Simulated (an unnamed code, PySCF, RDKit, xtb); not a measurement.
# Which structure has the formula CH3BrCuGa?, part 2 of 2

Given the formula CH3BrCuGa and nothing else, which arrangement of the atoms is the most stable in the gas at 200 K, and what are its properties?

xtb, the unnamed code and PySCF; isolated molecules. Earlier steps stand in the parts before.

### 12 c986a at CCSD(T)/def2-SVP

The input, input.yaml:

```yaml
crystal:
  periodic: [false, false, false]
  atoms:
    - {symbol: C, position_ang: [-0.877034, 0.811516, -2.032177]}
    - {symbol: Br, position_ang: [2.561524, 0.741113, -2.864161]}
    - {symbol: Cu, position_ang: [0.919495, -2.662636, -2.131802]}
    - {symbol: Ga, position_ang: [0.619483, -0.446443, -2.280030]}
    - {symbol: H, position_ang: [-0.650802, 1.459509, -1.169251]}
    - {symbol: H, position_ang: [-1.835094, 0.300625, -1.856963]}
    - {symbol: H, position_ang: [-0.959846, 1.456553, -2.921496]}
basis:
  gaussian:
    orbitals: def2-SVP
magnetization:
  spin_polarized: false
correlation:
  method: ccsd_t
  frozen_orbitals: {C: 1, Ga: 9, Br: 9, Cu: 5, H: 0}
```

The run is started by

```bash
$ dft run input.yaml --threads 2 --pin off --max-ram 4350MiB --events-out events.jsonl --progress --plain --runs-dir runs
```

Log (excerpt; [...] marks lines left out):

```text
Warning: RAYON_NUM_THREADS=2 ignored (pool sized by the plan → 2); use --threads N
Functional definition: HF
  name "HF"
[...]
1272 factors; integrals over basis functions are off by at most 1.0e-3 eV
[...]
mean field -167988.41808256 eV, -6173.4604978946 hartree, gradient 6.5e-6 eV, S^2 0.000000; 0 other end points of the search recorded, 0 dependent functions left out
24 core orbitals not correlated, not the lowest: weight in the atoms' cores, before any rotation towards them, 1.000 or more for the frozen orbitals, at most 0.000 for the correlated occupied ones
reference -167988.41808256 eV, -6173.4604978946 hartree; 28, 28 occupied and 72, 72 virtual orbitals, 1272 factors
second order -26.51131380 eV of doubles, -0.00000000 eV of singles
cycle   1  -24.35565628 eV  change     2.2e0 eV  update   1.8e-1
[...]
cycle  14  -25.59664866 eV  change    3.7e-5 eV  update   4.3e-5
perturbative correction -0.97257321 eV, -0.0357414061 hartree
Total energy: -168014.98730443 eV, -6174.4368987890 hartree
```

It took 47 s on 2 threads of Arm Neoverse V1, shared host; peak memory 0.72 GiB.

### 13 The ranking

Energies in kcal/mol from c697a; G adds the thermal terms to the CCSD(T)/def2-SVP + MP2/def2-TZVPP - MP2/def2-SVP energy. The columns left of the relaxed level are at the tight-binding geometries.

| label | SMILES | spin | GFN2-xTB | HF/STO-3G | r2SCAN-D4/def2-SVP | r2SCAN-D4/def2-SVP, relaxed | HF/def2-SVP | MP2/def2-SVP | CCSD(T)/def2-SVP + MP2/def2-TZVPP - MP2/def2-SVP | G | share at equilibrium | T1 |
| --- | --- | --- | --- | --- | --- | --- | --- | --- | --- | --- | --- | --- |
| c697a | [CH3][Cu]1[Ga][Br]1 ‡ | singlet | 0.0 | 0.0 | 0.0 | 0.0 | 0.0 | 0.0 | 0.0 | 0.0 | 99.9 % | 0.021 |
| c986a | [CH3][Ga]([Cu])[Br] | singlet | 19.7 | -74.0 | 8.9 | 12.0 | -15.9 | 6.7 | 2.7 | 2.9 | 0.1 % | 0.018 |
| c106a | [CH3][Cu][Ga][Br] ‡ | singlet | 9.4 | -59.5 | 10.4 | 12.9 | 6.3 | 12.2 | 9.3 | 8.8 | < 0.1 % | 0.024 |

‡ marks the bonded skeleton alone, with all bonds drawn single: no Lewis structure was assigned that passes a check against the bond lengths.

Lowest found: c697a, `[CH3][Cu]1[Ga][Br]1` ‡, a singlet of point group Cs. Angles: C1–Cu3–Br2 167.9°, C1–Cu3–Ga4 99.1°, Br2–Cu3–Ga4 68.8°, Cu3–C1–H5 104.9°, Cu3–C1–H6 113.8°, Cu3–C1–H7 113.9°, H5–C1–H6 107.8°, H5–C1–H7 107.8°, H6–C1–H7 108.3°.

```xyz
7

C     0.3687   -2.4438    0.9923
Br    0.8119    1.1988    3.0710
Cu    0.7208   -0.9062    2.0517
Ga   -0.8173    0.6236    1.0239
H     1.0499   -3.2231    1.3870
H    -0.6639   -2.8206    1.0841
H     0.5946   -2.3102   -0.0789
```

‡ marks the bonded skeleton alone, with all bonds drawn single: no Lewis structure was assigned that passes a check against the bond lengths.

### 14 Density, orbitals and dipole (PBE0/def2-TZVPD)

The input, input.yaml:

```yaml
crystal:
  periodic: [false, false, false]
  atoms:
    - {symbol: C, position_ang: [0.368666, -2.443791, 0.992315]}
    - {symbol: Br, position_ang: [0.811910, 1.198753, 3.070997]}
    - {symbol: Cu, position_ang: [0.720824, -0.906228, 2.051739]}
    - {symbol: Ga, position_ang: [-0.817271, 0.623601, 1.023859]}
    - {symbol: H, position_ang: [1.049894, -3.223145, 1.386973]}
    - {symbol: H, position_ang: [-0.663867, -2.820632, 1.084124]}
    - {symbol: H, position_ang: [0.594622, -2.310161, -0.078929]}
basis:
  gaussian: {orbitals: def2-TZVPD}
hamiltonian: {xc: pbe0}
output: {forces: true, orbitals: {seedname: orbitals}}
```

The run is started by

```bash
$ dft run input.yaml --threads 2 --pin off --max-ram 4350MiB --events-out events.jsonl --progress --plain --runs-dir runs
```

Log (excerpt; [...] marks lines left out):

```text
Warning: RAYON_NUM_THREADS=2 ignored (pool sized by the plan → 2); use --threads N
Functional definition: PBE0
  name "PBE0"
[...]
1771 factors; their error is unknown
[...]
mean field -168130.88818673 eV, -6178.6961776530 hartree, gradient 6.5e-5 eV, S^2 0.000000; 0 other end points of the search recorded, 0 dependent functions left out
[...]
reference -168130.88823118 eV, -6178.6961792865 hartree; 52, 52 occupied and 171, 171 virtual orbitals, 1771 factors
[...]
Atom 2 at     0.720824    -0.906228     2.051739 Å, force     0.338770    -0.134338     0.314432 eV/Å
Atom 3 at    -0.817271     0.623601     1.023859 Å, force    -0.216822     0.227228    -0.139651 eV/Å
Atom 4 at     1.049894    -3.223145     1.386973 Å, force    -0.193835     0.226847    -0.109818 eV/Å
Atom 5 at    -0.663867    -2.820632     1.084124 Å, force     0.297903     0.105002    -0.028614 eV/Å
Atom 6 at     0.594622    -2.310161    -0.078929 Å, force    -0.065384    -0.042389     0.306920 eV/Å
Dipole moment:    -0.237693     0.073139    -0.230077 e Å
```

Run time: 19 s. Hardware: 2 threads of Arm Neoverse V1, shared host; peak memory 0.97 GiB.

### 15 Frequencies after a tight-binding relaxation (GFN2-xTB)

The input, start.xyz:

```xyz
7
c697a
C      0.368666    -2.443791     0.992315
Br     0.811910     1.198753     3.070997
Cu     0.720824    -0.906228     2.051739
Ga    -0.817271     0.623601     1.023859
H      1.049894    -3.223145     1.386973
H     -0.663867    -2.820632     1.084124
H      0.594622    -2.310161    -0.078929
```

The run is started by

```bash
$ xtb start.xyz --gfn 2 --ohess tight
```

Log (excerpt; [...] marks lines left out):

```text
[...]
         ::                     SUMMARY                     ::
         :::::::::::::::::::::::::::::::::::::::::::::::::::::
         :: total energy             -12.920276817355 Eh    ::
         :: gradient norm              0.000131760015 Eh/a0 ::
         :: HOMO-LUMO gap              3.355480431047 eV    ::
         ::.................................................::
         :: SCC energy               -12.975051399443 Eh    ::
         :: -> isotropic ES            0.018898182228 Eh    ::
         :: -> anisotropic ES          0.004783708501 Eh    ::
         :: -> anisotropic XC         -0.030491935750 Eh    ::
         :: -> dispersion             -0.004922479048 Eh    ::
         :: repulsion energy           0.054774582088 Eh    ::
         :: add. restraining           0.000000000000 Eh    ::
         :: total charge              -0.000000000000 e     ::
         :::::::::::::::::::::::::::::::::::::::::::::::::::::
[...]
          | TOTAL ENERGY              -12.920276817355 Eh   |
          | TOTAL ENTHALPY            -12.876431087306 Eh   |
          | TOTAL FREE ENERGY         -12.919055576814 Eh   |
          | GRADIENT NORM               0.000131797288 Eh/α |
[...]
```

### 16 Electronic excitations (TD-B3LYP/def2-SVPD)

An in-house driver calls PySCF's response routines at TD-B3LYP/def2-SVPD; it has no typed input.

Log:

```text
coarse grid: 34784 points
cycle   1  E = -6177.5554589829  dE = -6.223e-01  |g| = 3.216e+00  |ddm| = 3.677e+00
cycle   2  E = -6175.8113618444  dE =  1.744e+00  |g| = 3.569e+00  |ddm| = 1.206e+01
cycle   3  E = -6178.5428177363  dE = -2.731e+00  |g| = 1.368e+00  |ddm| = 1.122e+01
cycle   4  E = -6178.7973141754  dE = -2.545e-01  |g| = 4.478e-01  |ddm| = 1.426e+00
cycle   5  E = -6178.8367481007  dE = -3.943e-02  |g| = 1.335e-01  |ddm| = 6.473e-01
cycle   6  E = -6178.8402705174  dE = -3.522e-03  |g| = 5.347e-02  |ddm| = 2.192e-01
cycle   7  E = -6178.8408908592  dE = -6.203e-04  |g| = 1.543e-02  |ddm| = 6.934e-02
cycle   8  E = -6178.8409152367  dE = -2.438e-05  |g| = 9.028e-03  |ddm| = 1.405e-02
cycle   9  E = -6178.8409283840  dE = -1.315e-05  |g| = 2.431e-03  |ddm| = 8.798e-03
cycle  10  E = -6178.8409292188  dE = -8.348e-07  |g| = 3.924e-04  |ddm| = 2.982e-03
final grid: 66728 points
cycle  11  E = -6178.8408616258  dE = -5.695e-08  |g| = 6.119e-04  |ddm| = 3.168e-03
cycle  12  E = -6178.8408614693  dE =  1.565e-07  |g| = 1.053e-03  |ddm| = 2.312e-03
cycle  13  E = -6178.8408617199  dE = -2.507e-07  |g| = 3.213e-04  |ddm| = 1.426e-03
cycle  14  E = -6178.8408617353  dE = -1.541e-08  |g| = 3.341e-05  |ddm| = 3.068e-04
cycle  15  E = -6178.8408617356  dE = -2.647e-10  |g| = 9.224e-06  |ddm| = 5.676e-05
converged SCF energy = -6178.8408617356

Static polarisability (au): isotropic 100.676, principal 68.932 109.054 124.040

Singlet excitations
state   eV       nm        f      main configurations
  1   3.2202    385.0   0.00298   H->L 0.99
  2   4.0646    305.0   0.16718   H->L+1 0.85
  3   4.2342    292.8   0.00983   H-1->L 0.95
  4   4.3594    284.4   0.00489   H-2->L 0.93
  5   4.5448    272.8   0.00012   H-2->L+1 0.94
  6   4.5550    272.2   0.01180   H-1->L+1 0.84
  7   4.7139    263.0   0.07601   H->L+2 0.84
  8   4.7885    258.9   0.00180   H-3->L 0.96

Triplet excitations (Tamm-Dancoff, eV): 2.7480 2.9946 3.8558
```

The roots found:

| excited state | energy (eV) | strength |
| --- | --- | --- |
| 1 | 3.220 | 0.0030 |
| 2 | 4.065 | 0.1672 |
| 3 | 4.234 | 0.0098 |
| 4 | 4.359 | 0.0049 |
| 5 | 4.545 | 0.0001 |
| 6 | 4.555 | 0.0118 |
| 7 | 4.714 | 0.0760 |
| 8 | 4.788 | 0.0018 |

### 17 NMR shieldings (GIAO PBE0/pcSseg-1)

An in-house driver calls PySCF's response routines at GIAO PBE0/pcSseg-1; it has no typed input.

Log:

```text
coarse grid: 34784 points
cycle   1  E = -6176.3667872487  dE = -5.243e-01  |g| = 4.434e+00  |ddm| = 2.898e+00
cycle   2  E = -6172.2751358049  dE =  4.092e+00  |g| = 8.134e+00  |ddm| = 5.892e+00
cycle   3  E = -6177.8709816306  dE = -5.596e+00  |g| = 1.236e+00  |ddm| = 4.593e+00
cycle   4  E = -6178.0084139400  dE = -1.374e-01  |g| = 2.757e-01  |ddm| = 7.382e-01
cycle   5  E = -6178.0194134621  dE = -1.100e-02  |g| = 1.669e-01  |ddm| = 3.727e-01
cycle   6  E = -6178.0230205621  dE = -3.607e-03  |g| = 2.773e-02  |ddm| = 1.097e-01
cycle   7  E = -6178.0231682813  dE = -1.477e-04  |g| = 6.565e-03  |ddm| = 2.237e-02
cycle   8  E = -6178.0231776701  dE = -9.389e-06  |g| = 3.013e-03  |ddm| = 8.610e-03
final grid: 66728 points
cycle   9  E = -6178.0231473118  dE =  8.288e-06  |g| = 9.446e-03  |ddm| = 7.956e-03
cycle  10  E = -6178.0230591086  dE =  8.820e-05  |g| = 3.278e-02  |ddm| = 1.894e-02
cycle  11  E = -6178.0231567174  dE = -9.761e-05  |g| = 1.988e-03  |ddm| = 1.270e-02
cycle  12  E = -6178.0231578039  dE = -1.087e-06  |g| = 2.361e-04  |ddm| = 1.899e-03
cycle  13  E = -6178.0231578130  dE = -9.126e-09  |g| = 2.917e-05  |ddm| = 1.815e-04
cycle  14  E = -6178.0231578131  dE = -1.410e-10  |g| = 1.330e-05  |ddm| = 3.238e-05
converged SCF energy = -6178.0231578131

GIAO shielding tensors (ppm)
atom      isotropic    diamagn.    paramagn.     s11        s22        s33       span
  0 C      182.325     247.982     -65.657    168.888    176.414    201.672     32.784
  1 Br    2199.356    3125.526    -926.171   1441.425   2386.975   2769.667   1328.242
  2 Cu     704.677    2406.513   -1701.835    -48.661    427.364   1735.329   1783.990
  3 Ga    1577.253    2637.330   -1060.077   1206.678   1395.265   2129.815    923.138
  4 H       31.127      27.044       4.083     25.628     27.320     40.433     14.805
  5 H       31.093      29.048       2.045     26.232     28.590     38.459     12.227
  6 H       31.097      30.616       0.481     26.248     28.609     38.434     12.186
```

Isotropic shieldings (absolute, not shifts; non-relativistic, which misses 10 ppm and more beside bromine and heavier atoms):

| atoms | shielding (ppm) |
| --- | --- |
| C1 | 182.3 |
| Br2 | 2199.4 |
| Cu3 | 704.7 |
| Ga4 | 1577.3 |
| H5 | 31.13 |
| H6 | 31.09 |
| H7 | 31.10 |

### 18 The cation at the same geometry (PBE0/def2-TZVPD)

Changes to input.yaml since step 14:

```diff
@@ -12,3 +12,4 @@
   gaussian: {orbitals: def2-TZVPD}
-hamiltonian: {xc: pbe0}
-output: {forces: true, orbitals: {seedname: orbitals}}
+total_charge: 1
+magnetization: {spin_polarized: true, initial_magnetization: 1}
+hamiltonian: {xc: {name: PBE0}}
```

The run is started by

```bash
$ dft run input.yaml --threads 2 --pin off --max-ram 4350MiB --events-out events.jsonl --progress --plain --runs-dir runs
```

Log (excerpt; [...] marks lines left out):

```text
Warning: RAYON_NUM_THREADS=2 ignored (pool sized by the plan → 2); use --threads N
[... 2 set-up lines as earlier in the session ...]
[...]
1771 factors; their error is unknown
[...]
mean field -168122.49248737 eV, -6178.3876413925 hartree, gradient 6.6e-5 eV, S^2 0.768433; 4 other end points of the search recorded, 0 dependent functions left out
reference -168122.49252956 eV, -6178.3876429430 hartree; 52, 51 occupied and 171, 172 virtual orbitals, 1771 factors
Total energy: -168122.49252956 eV, -6178.3876429430 hartree
```

Run time: 45 s. Hardware: 2 threads of Arm Neoverse V1, shared host; peak memory 1.2 GiB.

Difference from the parent: 8.40 eV.

### 19 The anion at the same geometry (PBE0/def2-TZVPD)

Changes to input.yaml since step 18:

```diff
@@ -12,4 +12,5 @@
   gaussian: {orbitals: def2-TZVPD}
-total_charge: 1
+total_charge: -1
 magnetization: {spin_polarized: true, initial_magnetization: 1}
-hamiltonian: {xc: {name: PBE0}}
+hamiltonian: {xc: pbe0}
+scf: {lower_state_search: off}
```

The run is started by

```bash
$ dft run input.yaml --threads 2 --pin off --max-ram 4350MiB --events-out events.jsonl --progress --plain --runs-dir runs
```

Log (excerpt; [...] marks lines left out):

```text
Warning: RAYON_NUM_THREADS=2 ignored (pool sized by the plan → 2); use --threads N
[... 2 set-up lines as earlier in the session ...]
[...]
1771 factors; their error is unknown
[...]
mean field -168131.48567714 eV, -6178.7181350208 hartree, gradient 2.4e-6 eV, S^2 0.754779; 0 other end points of the search recorded, 0 dependent functions left out
reference -168131.48572175 eV, -6178.7181366600 hartree; 53, 52 occupied and 170, 171 virtual orbitals, 1771 factors
Total energy: -168131.48572175 eV, -6178.7181366600 hartree
Checks for a lower state left out: stability, starts, cluster_reference, orbital_swaps, neighbouring_geometries, increment
```

It took 19 s on 2 threads of Arm Neoverse V1, shared host; peak memory 1.1 GiB.

Parent less the species with the added electron: 0.60 eV.

### 20 The triplet at the same geometry (PBE0/def2-TZVPD)

The input, input.yaml:

```yaml
crystal:
  periodic: [false, false, false]
  atoms:
    - symbol: C
      position_ang: [0.368666, -2.443791, 0.992315]
    - symbol: Br
      position_ang: [0.811910, 1.198753, 3.070997]
    - symbol: Cu
      position_ang: [0.720824, -0.906228, 2.051739]
    - symbol: Ga
      position_ang: [-0.817271, 0.623601, 1.023859]
    - symbol: H
      position_ang: [1.049894, -3.223145, 1.386973]
    - symbol: H
      position_ang: [-0.663867, -2.820632, 1.084124]
    - symbol: H
      position_ang: [0.594622, -2.310161, -0.078929]
basis:
  gaussian:
    orbitals: def2-TZVPD
magnetization:
  spin_polarized: true
  initial_magnetization: 2
hamiltonian:
  xc: {name: PBE0}
```

The run is started by

```bash
$ dft run input.yaml --threads 2 --pin off --max-ram 4350MiB --events-out events.jsonl --progress --plain --runs-dir runs
```

Log (excerpt; [...] marks lines left out):

```text
Warning: RAYON_NUM_THREADS=2 ignored (pool sized by the plan → 2); use --threads N
[... 2 set-up lines as earlier in the session ...]
[...]
1771 factors; their error is unknown
[...]
mean field -168128.15545650 eV, -6178.5957516696 hartree, gradient 9.7e-6 eV, S^2 2.016899; 6 other end points of the search recorded, 0 dependent functions left out
reference -168128.15550145 eV, -6178.5957533214 hartree; 53, 51 occupied and 170, 172 virtual orbitals, 1771 factors
Total energy: -168128.15550145 eV, -6178.5957533214 hartree
```

Run time: 1.7 min. Hardware: 2 threads of Arm Neoverse V1, shared host; peak memory 1.9 GiB.

It lies 2.73 eV above the singlet.

### 21 Outcome

The summary covers parts 1 to 2.

```
                                                     quantity                                                                                value
                                       lowest structure found                                                   [CH3][Cu]1[Ga][Br]1 ‡, singlet, Cs
                                                next finalist                               [CH3][Ga]([Cu])[Br], singlet, 2.9 kcal/mol higher in G
                    share at equilibrium, among the finalists                                                                               99.9 %
                                                       funnel  25 starts, 20 minima at GFN2-xTB, 10 screening runs, 1 rescued, 3 relaxed, 3 ranked
harmonic wavenumbers, lowest and highest (r2SCAN-D4/def2-SVP)                                                                     55 and 3128 cm⁻¹
                          rotational constants, same geometry                                                       0.07309, 0.04835, 0.02926 cm⁻¹
                              dipole moment (PBE0/def2-TZVPD)                                                                               1.63 D
                                HOMO energy (PBE0/def2-TZVPD)                                                                             -6.62 eV
                                LUMO energy (PBE0/def2-TZVPD)                                                                             -2.12 eV
                              HOMO–LUMO gap (PBE0/def2-TZVPD)                                                                              4.50 eV
                       lowest excitation (TD-B3LYP/def2-SVPD)                                                                  3.22 eV (f = 0.003)
                 strongest of the states computed, same level                                                                  4.06 eV (f = 0.167)
          lowest triplet excitation, same level, Tamm-Dancoff                                                                              2.75 eV
                                   vertical ionisation energy                                                                              8.40 eV
                                   vertical electron affinity                                                                              0.60 eV
                                vertical triplet less singlet                                                                             +2.73 eV
```

**Reading.** The lowest structure found is `[CH3][Cu]1[Ga][Br]1` ‡. The margin, 2.9 kcal/mol, is modest. GFN2-xTB, r2SCAN-D4/def2-SVP, r2SCAN-D4/def2-SVP, relaxed and MP2/def2-SVP already put its bonding pattern lowest among the structures in one piece; HF/STO-3G and HF/def2-SVP favour the singlet [CH3][Ga]([Cu])[Br]. A large T1 diagnostic among the finalists warns that one reference determinant may not suffice. It concerns: the winner; the finalist [CH3][Cu][Ga][Br] ‡ (singlet). Lowest found is not proven lowest: the search is finite, and each finalist counts with one conformer. Patterns outside the rules of the enumeration were met only by chance.

‡ marks the bonded skeleton alone, with all bonds drawn single: no Lewis structure was assigned that passes a check against the bond lengths.
